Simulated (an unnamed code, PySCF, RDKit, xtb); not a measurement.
# Which structure has the formula C4H9I?

Only the formula C4H9I is given. Aim: find the structure of lowest free energy at 400 K, then its properties.

The funnel: GFN2-xTB relaxations, single points with a density functional, relaxations at PBE0-D3(BJ)/def2-SVP, harmonic vibrations, and a last energy at a higher level. All values are calculated.

5 further runs of the same task are left out: 5 set aside as unsound or not needed.

### Step 1. Possible bonding patterns

All bonding patterns within simple valence rules are listed by program: one Lewis structure each, at most two rings and one unusual centre or charged pair. O–O, O–halogen and N–halogen bonds and N–N–N chains are not drawn. That gives 4 candidates.

```
label       SMILES     spin
 c045      CC(C)CI  singlet
 c089  CC[C@H](C)I  singlet
 c156    CC(C)(C)I  singlet
 c532        CCCCI  singlet
```

Candidates are built by distance geometry, with a force field where one applies, in up to four conformers (letters a to d). 2 starts with atoms placed at random are added, to find patterns that the rules miss.

### Step 2. Cheap relaxation of all starts

All 12 starts are relaxed the same way. One of them, c089b (enumerated, embedded by distance geometry and MMFF94), in full:

Contents of start.xyz:

```xyz
14
c089b
C      1.069177    -2.223781    -2.689346
C      0.215725    -1.311521    -1.905391
C     -0.695654    -1.980195    -0.899502
C     -1.759689    -0.998408    -0.418266
I      0.421387    -2.617696     0.836280
H      1.891504    -2.751522    -2.054453
H      1.674428    -1.721120    -3.494204
H      0.507712    -3.014508    -3.183572
H      0.837477    -0.506344    -1.468566
H     -0.387411    -0.776603    -2.698282
H     -1.180461    -2.872581    -1.351428
H     -2.351818    -0.673905    -1.229571
H     -2.433850    -1.539351     0.296103
H     -1.341738    -0.161256     0.002301
```

The run is started by

```bash
$ xtb start.xyz --gfn 2 --opt
```

Standard output, cut to the lines that bear on the results:

```text
* xtb version 6.7.1
[...]
          :  # basis functions                  35          :
[...]
          :  # electrons                        32          :
[...]
          :  Hamiltonian                  GFN2-xTB          :
[...]
          :  net charge                          0          :
          :  unpaired electrons                  0          :
[...]
   *** convergence criteria satisfied after 12 iterations ***
[...]
   *** GEOMETRY OPTIMIZATION CONVERGED AFTER 9 ITERATIONS ***
[...]
   *** convergence criteria satisfied after 3 iterations ***
[...]
         ::                     SUMMARY                     ::
         :::::::::::::::::::::::::::::::::::::::::::::::::::::
         :: total energy             -16.970799851540 Eh    ::
         :: gradient norm              0.000500038620 Eh/a0 ::
         :: HOMO-LUMO gap              4.520804320929 eV    ::
         ::.................................................::
         :: SCC energy               -17.171097113926 Eh    ::
         :: -> isotropic ES            0.005542140809 Eh    ::
         :: -> anisotropic ES          0.002933079524 Eh    ::
         :: -> anisotropic XC          0.006760539970 Eh    ::
         :: -> dispersion             -0.009126301166 Eh    ::
         :: repulsion energy           0.200297262386 Eh    ::
         :: add. restraining           0.000000000000 Eh    ::
         :: total charge               0.000000000000 e     ::
         :::::::::::::::::::::::::::::::::::::::::::::::::::::
[...]
        16        2.0000           -0.3992645             -10.8645 (HOMO)
        17                         -0.2331280              -6.3437 (LUMO)
[...]
     #   Z          covCN         q      C6AA      α(0)
     1   6          3.754    -0.102    22.511     6.766
     2   6          3.912    -0.052    21.436     6.581
     3   6          3.829     0.043    19.828     6.336
     4   6          3.889    -0.100    22.356     6.722
     5  53          1.209    -0.172   384.803    33.863
     6   1          0.925     0.051     2.305     2.374
     7   1          0.925     0.038     2.471     2.458
     8   1          0.925     0.034     2.530     2.487
     9   1          0.924     0.043     2.406     2.426
    10   1          0.924     0.037     2.487     2.466
    11   1          0.933     0.044     2.401     2.423
    12   1          0.925     0.039     2.463     2.454
    13   1          0.925     0.049     2.331     2.387
    14   1          0.925     0.047     2.352     2.398
[...]
     #   Z sym  total        # sym  WBO       # sym  WBO       # sym  WBO
 ---------------------------------------------------------------------------
     1   6      3.995 --     2      1.022     8      0.987     7      0.986
                             6      0.982
     2   6      3.996 --     1      1.022     3      1.017     9      0.976
                            10      0.963
     3   6      3.961 --     4      1.028     2      1.017    11      0.975
                             5      0.920
     4   6      3.994 --     3      1.028    14      0.986    13      0.986
                            12      0.976
     5  53      0.980 --     3      0.920
     6   1      0.997 --     1      0.982
     7   1      0.998 --     1      0.986
     8   1      0.999 --     1      0.987
     9   1      0.998 --     2      0.976
[...]
molecular dipole:
                 x           y           z       tot (Debye)
 q only:       -0.358       0.364      -0.651
   full:       -0.832       0.666      -1.286       4.245
molecular quadrupole (traceless):
[...]
          | TOTAL ENERGY              -16.970799851540 Eh   |
          | GRADIENT NORM               0.000500038620 Eh/α |
          | HOMO-LUMO GAP               4.520804320929 eV   |
           -------------------------------------------------
[...]
```

### Step 3. The minima found

12 of the 12 relaxations converged. 12 distinct structures remain:

```csv
label,start,SMILES after,spin,energy (kcal/mol),note
c156a,drawn,CC(C)(C)I,singlet,0.0,
c045b,drawn,CC(C)CI,singlet,2.0,
c045a,drawn,CC(C)CI,singlet,2.0,
c089b,drawn,CC[C@H](C)I,singlet,2.2,
c089a,drawn,CC[C@H](C)I,singlet,2.7,
c089c,drawn,CC[C@H](C)I,singlet,2.8,
c532b,drawn,CCCCI,singlet,3.6,
c532a,drawn,CCCCI,singlet,3.8,
c532d,drawn,CCCCI,singlet,4.1,
c532c,drawn,CCCCI,singlet,4.2,
c472,random,C.C#CC.I,singlet,52.1,fell apart
c738,random,[CH2][C][I][CH3].[CH4] ‡,singlet,109.7,fell apart
```

‡ marks the bonded skeleton alone, with all bonds drawn single: no Lewis structure was assigned that passes a check against the bond lengths.

### Step 4. Second filter: single points

A choice of the minima (the low ones first, few conformers of a pattern, up to a cap) and the lowest that fell apart get a single point at r2SCAN-D4/def2-SVP on the tight-binding geometry, and one at HF/STO-3G for comparison. The lowest singlets are also tried as triplets at the same geometry (label ending in t). Within 25 kcal/mol but not screened, among others: c089c, c532d, c532c. The first, c156a:

Contents of input.yaml:

```yaml
crystal:
  periodic: [false, false, false]
  atoms:
    - {symbol: C, position_ang: [-1.012487, -0.032995, 0.268867]}
    - {symbol: C, position_ang: [-0.175176, -0.125907, -0.994226]}
    - {symbol: C, position_ang: [0.892490, 0.952782, -1.028897]}
    - {symbol: C, position_ang: [-1.045466, -0.080698, -2.237356]}
    - {symbol: I, position_ang: [0.855222, -2.086039, -0.972201]}
    - {symbol: H, position_ang: [-0.390064, -0.097693, 1.159288]}
    - {symbol: H, position_ang: [-1.755011, -0.827714, 0.308364]}
    - {symbol: H, position_ang: [-1.534861, 0.923948, 0.285841]}
    - {symbol: H, position_ang: [1.510718, 0.866502, -1.920429]}
    - {symbol: H, position_ang: [1.538137, 0.896086, -0.154667]}
    - {symbol: H, position_ang: [0.414878, 1.933071, -1.037800]}
    - {symbol: H, position_ang: [-1.788301, -0.876020, -2.227227]}
    - {symbol: H, position_ang: [-1.568783, 0.875062, -2.276840]}
    - {symbol: H, position_ang: [-0.446838, -0.179296, -3.140841]}
basis:
  gaussian:
    orbitals: def2-SVP
total_charge: 0
hamiltonian:
  xc: {name: r2SCAN}
  dispersion: d4
scf:
  lower_state_search: "off"
```

The run is started by

```bash
$ dft run input.yaml --threads 2 --pin off --max-ram 4350MiB --events-out events.jsonl --progress --plain --runs-dir runs
```

Standard output, cut to the lines that bear on the results:

```text
Warning: RAYON_NUM_THREADS=2 ignored (pool sized by the plan → 2); use --threads N
Functional definition: r2SCAN
  name "r2SCAN"
[...]
1470 factors; their error is unknown
[...]
mean field -12393.43902735 eV, -455.4504836805 hartree, gradient 5.8e-6 eV, S^2 0.000000; 0 other end points of the search recorded, 0 dependent functions left out
reference -12393.43903730 eV, -455.4504840459 hartree; 29, 29 occupied and 98, 98 virtual orbitals, 1470 factors
Total energy: -12393.52365350 eV, -455.4535936342 hartree
Checks for a lower state left out: stability, starts, cluster_reference, orbital_swaps, neighbouring_geometries, increment
```

Wall time 3.3 s (2 threads of Arm Neoverse V1, shared host).

Relative energies in kcal/mol, each column from its lowest structure that stays in one piece:

```
 label       SMILES     spin  GFN2-xTB  HF/STO-3G  r2SCAN-D4/def2-SVP
 c156a    CC(C)(C)I  singlet       0.0        2.2                 0.0
 c089b  CC[C@H](C)I  singlet       2.2        1.5                 2.4
 c089a  CC[C@H](C)I  singlet       2.7        2.1                 3.0
 c045b      CC(C)CI  singlet       2.0        0.8                 3.3
 c045a      CC(C)CI  singlet       2.0        0.4                 3.5
 c532b        CCCCI  singlet       3.6        0.6                 4.7
 c532a        CCCCI  singlet       3.8        0.0                 4.7
  c472     C.C#CC.I  singlet      52.1       96.4                62.4
c156at    CC(C)(C)I  triplet         –          –                98.6
c089bt  CC[C@H](C)I  triplet         –          –               104.4
```

### Step 5. Third filter: density-functional geometries

6 candidates are relaxed at PBE0-D3(BJ)/def2-SVP (chosen among the lowest in one piece). The first, c156a:

Edit input.yaml of step 4 so:

```diff
@@ -20,7 +20,8 @@
     orbitals: def2-SVP
-total_charge: 0
 hamiltonian:
-  xc: {name: r2SCAN}
-  dispersion: d4
+  xc: {name: PBE0}
+  dispersion: d3bj
 scf:
   lower_state_search: "off"
+relax:
+  f_tol: 0.003
```

The run is started by

```bash
$ dft run input.yaml --threads 2 --pin off --max-ram 4350MiB --events-out events.jsonl --progress --plain --runs-dir runs
```

Standard output, cut to the lines that bear on the results:

```text
Warning: RAYON_NUM_THREADS=2 ignored (pool sized by the plan → 2); use --threads N
[...]
Functional definition: PBE0
  name "PBE0"
[...]
1541 factors; integrals over basis functions are off by at most 2.8e-4 eV
[...]
mean field -12388.15964658 eV, -455.2564700155 hartree, gradient 1.5e-6 eV, S^2 0.000000; 0 other end points of the search recorded, 0 dependent functions left out
[...]
reference -12388.15967310 eV, -455.2564709904 hartree; 29, 29 occupied and 98, 98 virtual orbitals, 1541 factors
relax step   1: F+E_penalty+E_count = -12388.48273702 eV  Δ(F+E_penalty+E_count) = +0.000e0 eV  max|allowed force component| = 4.671e-1 eV/Å  Δτ_max = 0.0000 Å  (15 SCF iters, accepted)
[...]
relax step   5: F+E_penalty+E_count = -12388.50880036 eV  Δ(F+E_penalty+E_count) = -4.326e-5 eV  max|allowed force component| = 5.136e-3 eV/Å  Δτ_max = 0.0010 Å  (13 SCF iters, accepted)
[...]
Atom 5 at    -0.386308    -0.102067     1.174461 Å, force     0.000024    -0.000425     0.000162 eV/Å
Atom 6 at    -1.765592    -0.837630     0.314476 Å, force     0.000122    -0.000354     0.000275 eV/Å
Atom 7 at    -1.539084     0.930996     0.289080 Å, force    -0.000384     0.000469     0.000299 eV/Å
Atom 8 at     1.525113     0.867356    -1.928212 Å, force     0.000483    -0.000226     0.000127 eV/Å
Atom 9 at     1.549164     0.900748    -0.144605 Å, force     0.000351    -0.000258    -0.000054 eV/Å
Atom 10 at     0.412644     1.942223    -1.041072 Å, force     0.000021     0.000677     0.000031 eV/Å
Atom 11 at    -1.800048    -0.884989    -2.232665 Å, force     0.000190    -0.000422    -0.000216 eV/Å
Atom 12 at    -1.573494     0.883190    -2.279467 Å, force    -0.000462     0.000440    -0.000280 eV/Å
Atom 13 at    -0.444656    -0.183025    -3.156309 Å, force     0.000001    -0.000505    -0.000172 eV/Å
Dipole moment:    -0.227173     0.431885    -0.004998 e Å
Checks for a lower state left out: stability, starts, cluster_reference, orbital_swaps, neighbouring_geometries, increment
```

It took 24 s on 2 threads of Arm Neoverse V1, shared host.

Energy change by step (eV): 0.0000, -0.0217, -0.0258, -0.0260, -0.0261, -0.0261.

After the run. Bond lengths: C1–C2 1.518 Å, C2–C3 1.518 Å, C2–C4 1.518 Å, C2–I5 2.222 Å, C1–H6 1.099 Å, C1–H7 1.099 Å, C1–H8 1.104 Å, C3–H9 1.099 Å, C3–H10 1.099 Å, C3–H11 1.104 Å, C4–H12 1.099 Å, C4–H13 1.104 Å, C4–H14 1.099 Å. Some angles: C1–C2–C3 111.8°, C1–C2–C4 111.8°, C1–C2–I5 107.0°, C3–C2–C4 111.8°, C3–C2–I5 107.0°, C4–C2–I5 107.0°, C2–C1–H6 111.7°, C2–C1–H7 111.7°, C2–C1–H8 108.6°, C2–C3–H9 111.7°.

### Step 6. Ranking at PBE0-D3(BJ)/def2-SVP

| label | spin | r2SCAN-D4/def2-SVP (kcal/mol) | PBE0-D3(BJ)/def2-SVP, relaxed (kcal/mol) | time |
| --- | --- | --- | --- | --- |
| c156a | singlet | 0.0 | 0.0 | 24 s |
| c089b | singlet | 2.4 | 1.5 | 27 s |
| c045b | singlet | 3.3 | 2.1 | 23 s |
| c089a | singlet | 3.0 | 2.3 | 27 s |
| c045a | singlet | 3.5 | 2.6 | 23 s |
| c532b | singlet | 4.7 | 3.4 | 23 s |

c156a: Bond lengths: C1–C2 1.518 Å, C2–C3 1.518 Å, C2–C4 1.518 Å, C2–I5 2.222 Å, C1–H6 1.099 Å, C1–H7 1.099 Å, C1–H8 1.104 Å, C3–H9 1.099 Å, C3–H10 1.099 Å, C3–H11 1.104 Å, C4–H12 1.099 Å, C4–H13 1.104 Å, C4–H14 1.099 Å. Some angles: C1–C2–C3 111.8°, C1–C2–C4 111.8°, C1–C2–I5 107.0°, C3–C2–C4 111.8°, C3–C2–I5 107.0°, C4–C2–I5 107.0°, C2–C1–H6 111.7°, C2–C1–H7 111.7°, C2–C1–H8 108.6°, C2–C3–H9 111.7°.

c089b: Bond lengths: C1–C2 1.518 Å, C2–C3 1.517 Å, C3–C4 1.512 Å, C3–I5 2.195 Å, C1–H6 1.100 Å, C1–H7 1.100 Å, C1–H8 1.102 Å, C2–H9 1.103 Å, C2–H10 1.107 Å, C3–H11 1.100 Å, C4–H12 1.104 Å, C4–H13 1.098 Å, C4–H14 1.100 Å. Some angles: C1–C2–C3 115.7°, C2–C3–C4 113.6°, C2–C3–I5 110.8°, C4–C3–I5 108.8°, C1–C2–H9 110.6°, C1–C2–H10 109.3°, C3–C2–H9 109.1°, C3–C2–H10 105.7°, C2–C1–H6 111.3°, C2–C1–H7 110.9°.

c045b: Bond lengths: C1–C2 1.523 Å, C2–C3 1.523 Å, C2–C4 1.519 Å, C4–I5 2.173 Å, C1–H6 1.102 Å, C1–H7 1.100 Å, C1–H8 1.101 Å, C2–H9 1.109 Å, C3–H10 1.100 Å, C3–H11 1.101 Å, C3–H12 1.102 Å, C4–H13 1.098 Å, C4–H14 1.098 Å. Some angles: C1–C2–C3 112.0°, C1–C2–C4 112.9°, C3–C2–C4 112.9°, C2–C4–I5 114.8°, C1–C2–H9 107.6°, C3–C2–H9 107.6°, C4–C2–H9 103.2°, C2–C1–H6 110.8°, C2–C1–H7 110.7°, C2–C1–H8 111.6°.

c089a: Bond lengths: C1–C2 1.524 Å, C2–C3 1.521 Å, C3–C4 1.513 Å, C3–I5 2.191 Å, C1–H6 1.102 Å, C1–H7 1.100 Å, C1–H8 1.100 Å, C2–H9 1.103 Å, C2–H10 1.101 Å, C3–H11 1.100 Å, C4–H12 1.101 Å, C4–H13 1.098 Å, C4–H14 1.103 Å. Some angles: C1–C2–C3 112.8°, C2–C3–C4 115.1°, C2–C3–I5 109.0°, C4–C3–I5 109.2°, C1–C2–H9 110.2°, C1–C2–H10 109.4°, C3–C2–H9 109.1°, C3–C2–H10 108.9°, C2–C1–H6 111.4°, C2–C1–H7 112.3°.

### Step 7. Harmonic analysis of the finalists

The lowest few in one piece go on as finalists (c045a, c532b drop out). Harmonic vibrations at PBE0-D3(BJ)/def2-SVP test each finalist and give the zero-point energy and the thermal terms. The first, c156a:

Contents of input.yaml:

```yaml
crystal:
  periodic: [false, false, false]
  atoms:
    - symbol: C
      position_ang: [-1.011454, -0.039175, 0.272662]
    - symbol: C
      position_ang: [-0.179642, -0.117396, -0.994562]
    - symbol: C
      position_ang: [0.898540, 0.950425, -1.029042]
    - symbol: C
      position_ang: [-1.045300, -0.086055, -2.240983]
    - symbol: I
      position_ang: [0.854575, -2.083512, -0.971885]
    - symbol: H
      position_ang: [-0.386308, -0.102067, 1.174461]
    - symbol: H
      position_ang: [-1.765592, -0.837630, 0.314476]
    - symbol: H
      position_ang: [-1.539084, 0.930996, 0.289080]
    - symbol: H
      position_ang: [1.525113, 0.867356, -1.928212]
    - symbol: H
      position_ang: [1.549164, 0.900748, -0.144605]
    - symbol: H
      position_ang: [0.412644, 1.942223, -1.041072]
    - symbol: H
      position_ang: [-1.800048, -0.884989, -2.232665]
    - symbol: H
      position_ang: [-1.573494, 0.883190, -2.279467]
    - symbol: H
      position_ang: [-0.444656, -0.183025, -3.156309]
basis:
  gaussian:
    orbitals: def2-SVP
hamiltonian:
  xc: {name: PBE0}
  dispersion: d3bj
scf:
  lower_state_search: off
phonons: {}
```

The run is started by

```bash
$ dft run input.yaml --threads 2 --pin off --max-ram 4350MiB --events-out events.jsonl --progress --plain --runs-dir runs
```

Standard output, cut to the lines that bear on the results:

```text
Warning: RAYON_NUM_THREADS=2 ignored (pool sized by the plan → 2); use --threads N
Functional definition: PBE0
  name "PBE0"
[...]
1541 factors; integrals over basis functions are off by at most 2.9e-4 eV
[...]
mean field -12388.18663718 eV, -455.2574619020 hartree, gradient 1.6e-6 eV, S^2 0.000000; 0 other end points of the search recorded, 0 dependent functions left out
[...]
reference -12388.18666378 eV, -455.2574628795 hartree; 29, 29 occupied and 98, 98 virtual orbitals, 1541 factors
[...]
1541 factors; integrals over basis functions are off by at most 2.9e-4 eV
mean field -12388.18645430 eV, -455.2574551810 hartree, gradient 1.9e-6 eV, S^2 0.000000; 0 other end points of the search recorded, 0 dependent functions left out
[...]
reference -12388.18648089 eV, -455.2574561584 hartree; 29, 29 occupied and 98, 98 virtual orbitals, 1541 factors
[...]
Atom 8 at     1.525113     0.867356    -1.928212 Å, force     0.000478    -0.000227     0.000133 eV/Å
Atom 9 at     1.549164     0.900748    -0.144605 Å, force     0.000347    -0.000257    -0.000062 eV/Å
Atom 10 at     0.412644     1.942223    -1.041072 Å, force     0.000011     0.000696     0.000031 eV/Å
Atom 11 at    -1.800048    -0.884989    -2.232665 Å, force     0.000201    -0.000414    -0.000219 eV/Å
Atom 12 at    -1.573494     0.883190    -2.279467 Å, force    -0.000450     0.000420    -0.000284 eV/Å
Atom 13 at    -0.444656    -0.183025    -3.156309 Å, force     0.000009    -0.000507    -0.000186 eV/Å
Dipole moment:    -0.227173     0.431886    -0.004998 e Å
Vibrations: 252.10 252.27 256.31 264.24 306.42 306.59 389.68 389.96 501.41 830.56 941.21 941.25 960.98 1039.61 1039.81 1153.39 1263.23 1263.24 1383.96 1384.14 1404.01 1434.86 1451.56 1451.67 1464.99 1465.01 1483.37 3042.02 3042.04 3048.03 3140.09 3140.11 3143.56 3174.82 3176.83 3176.84 [...]
Checks for a lower state left out: stability, starts, cluster_reference, orbital_swaps, neighbouring_geometries, increment
```

It took 5.1 min on 2 threads of Arm Neoverse V1, shared host.

### Step 8. Zero-point energy and free-energy terms

At 400 K and 1 atm, ideal gas, rigid rotor and harmonic oscillator:

| label | SMILES | spin | point group | lowest mode (cm⁻¹) | zero-point (kcal/mol) | G − E (kcal/mol) |
| --- | --- | --- | --- | --- | --- | --- |
| c156a | CC(C)(C)I | singlet | C3v | 252 | 76.3 | 48.6 |
| c089b | CC[C@H](C)I | singlet | C1 | 116 | 76.7 | 47.1 |
| c045b | CC(C)CI | singlet | Cs | 108 | 76.7 | 47.7 |
| c089a | CC[C@H](C)I | singlet | C1 | 102 | 76.8 | 47.0 |

Chiral structures get −RT ln 2 for their mirror image.

### Step 9. The final energy

Each finalist gets a single point at CCSD(T)/def2-SVP + MP2/def2-TZVPP - MP2/def2-SVP.

c156a, CCSD(T)/def2-SVP:

Edit input.yaml of step 7 so:

```diff
@@ -32,9 +32,4 @@
 basis:
-  gaussian:
-    orbitals: def2-SVP
-hamiltonian:
-  xc: {name: PBE0}
-  dispersion: d3bj
-scf:
-  lower_state_search: off
-phonons: {}
+  gaussian: {orbitals: def2-SVP}
+correlation: {method: ccsd_t, frozen_orbitals: {H: 0, C: 1, I: 4}}
+total_charge: 0
```

The run is started by

```bash
$ dft run input.yaml --threads 2 --pin off --max-ram 4350MiB --events-out events.jsonl --progress --plain --runs-dir runs
```

Standard output, cut to the lines that bear on the results:

```text
Warning: RAYON_NUM_THREADS=2 ignored (pool sized by the plan → 2); use --threads N
Functional definition: HF
  name "HF"
[...]
1390 factors; integrals over basis functions are off by at most 1.4e-3 eV
[...]
mean field -12333.73387304 eV, -453.2563597291 hartree, gradient 1.4e-6 eV, S^2 0.000000; 0 other end points of the search recorded, 0 dependent functions left out
8 core orbitals not correlated: weight in the atoms' cores, before any rotation towards them, 1.000 or more for the frozen orbitals, at most 0.000 for the correlated occupied ones
reference -12333.73387304 eV, -453.2563597291 hartree; 21, 21 occupied and 98, 98 virtual orbitals, 1390 factors
second order -19.28279367 eV of doubles, -0.00000000 eV of singles
cycle   1  -20.27226667 eV  change   -9.9e-1 eV  update   9.5e-2
[...]
cycle   8  -20.89319373 eV  change   -6.4e-6 eV  update   3.1e-5
perturbative correction -0.64620207 eV, -0.0237474880 hartree
Total energy: -12355.27326884 eV, -454.0479179249 hartree
```

Wall time 45 s (2 threads of Arm Neoverse V1, shared host); peak memory 0.96 GiB.

(Continued in part 2 of 2.)
